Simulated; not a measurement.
CH5ClNSi, SMILES CN[SiH]Cl, vertical spin-state energies

Computed with the DFT code, driven from Python.

The cells in order, each with its output:

In [1]:
```python
import dft as az
```

In [2]:
```python
GEOMETRY = """
C     0.39240    0.84310   -0.84090
N     0.54670   -0.14670    0.15090
Si   -0.54080   -0.45280    1.43940
Cl   -2.13750   -1.27270    0.67150
H    -0.55130    0.68940   -1.46890
H     0.25930    1.89620   -0.39770
H     1.22810    0.91610   -1.52920
H     0.75250   -1.01220   -0.33120
H     0.13910   -1.50660    2.28900
"""
```

In [3]:
```python
mol = az.Crystal.molecule()
for line in GEOMETRY.strip().splitlines():
    symbol, *xyz = line.split()
    mol = mol.atom(symbol, [float(v) for v in xyz])
```

In [4]:
```python
base = mol.calculation()
base = base.basis(gaussian="def2-SVPD")
base = base.functional("hf")
found = {}
for unpaired in [1, 3, 5]:
    report = base.spin("collinear", total=unpaired).run(threads=1, pin="off").report
    s = unpaired / 2
    found[unpaired] = report["free_energy_ev"]
    print(f"2S+1 = {unpaired + 1}: E = {found[unpaired]:.5f} eV, <S^2> = {abs(report['mean_field']['state']['spin_squared']):.3f} (pure state {s * (s + 1):.2f})")
lowest = min(found, key=found.get)
for unpaired, e in found.items():
    print(f"multiplicity {unpaired + 1}: {96.485332 * (e - found[lowest]):.1f} kJ/mol above the lowest")
```
```text
2S+1 = 2: E = -22949.51539 eV, <S^2> = 0.753 (pure state 0.75)
2S+1 = 4: E = -22943.79750 eV, <S^2> = 3.766 (pure state 3.75)
2S+1 = 6: E = -22935.72558 eV, <S^2> = 8.768 (pure state 8.75)
multiplicity 2: 0.0 kJ/mol above the lowest
multiplicity 4: 551.7 kJ/mol above the lowest
multiplicity 6: 1330.5 kJ/mol above the lowest
```

In order: multiplicity 2 (+0.00 eV), multiplicity 4 (+5.72 eV) and multiplicity 6 (+13.79 eV), all at the one geometry.

What to keep in mind:
- Total energies depend on the basis set; only differences at equal settings carry meaning.
- The geometry is a force-field or estimated start, not a minimum of this method, and the basis set is short of its limit. All parts are taken at fixed geometry, without zero-point energy.
- The species is open-shell (spin multiplicity 2).
- Hartree-Fock leaves correlation out, so it favours high-spin states too much.
- Run time: 79 s on 1 thread of Intel(R) Xeon(R) Platinum 8488C (Sapphire Rapids) (shared host), peak memory 0.57 GiB.

(Lines on the test bed's own set-up are left out of the output.)
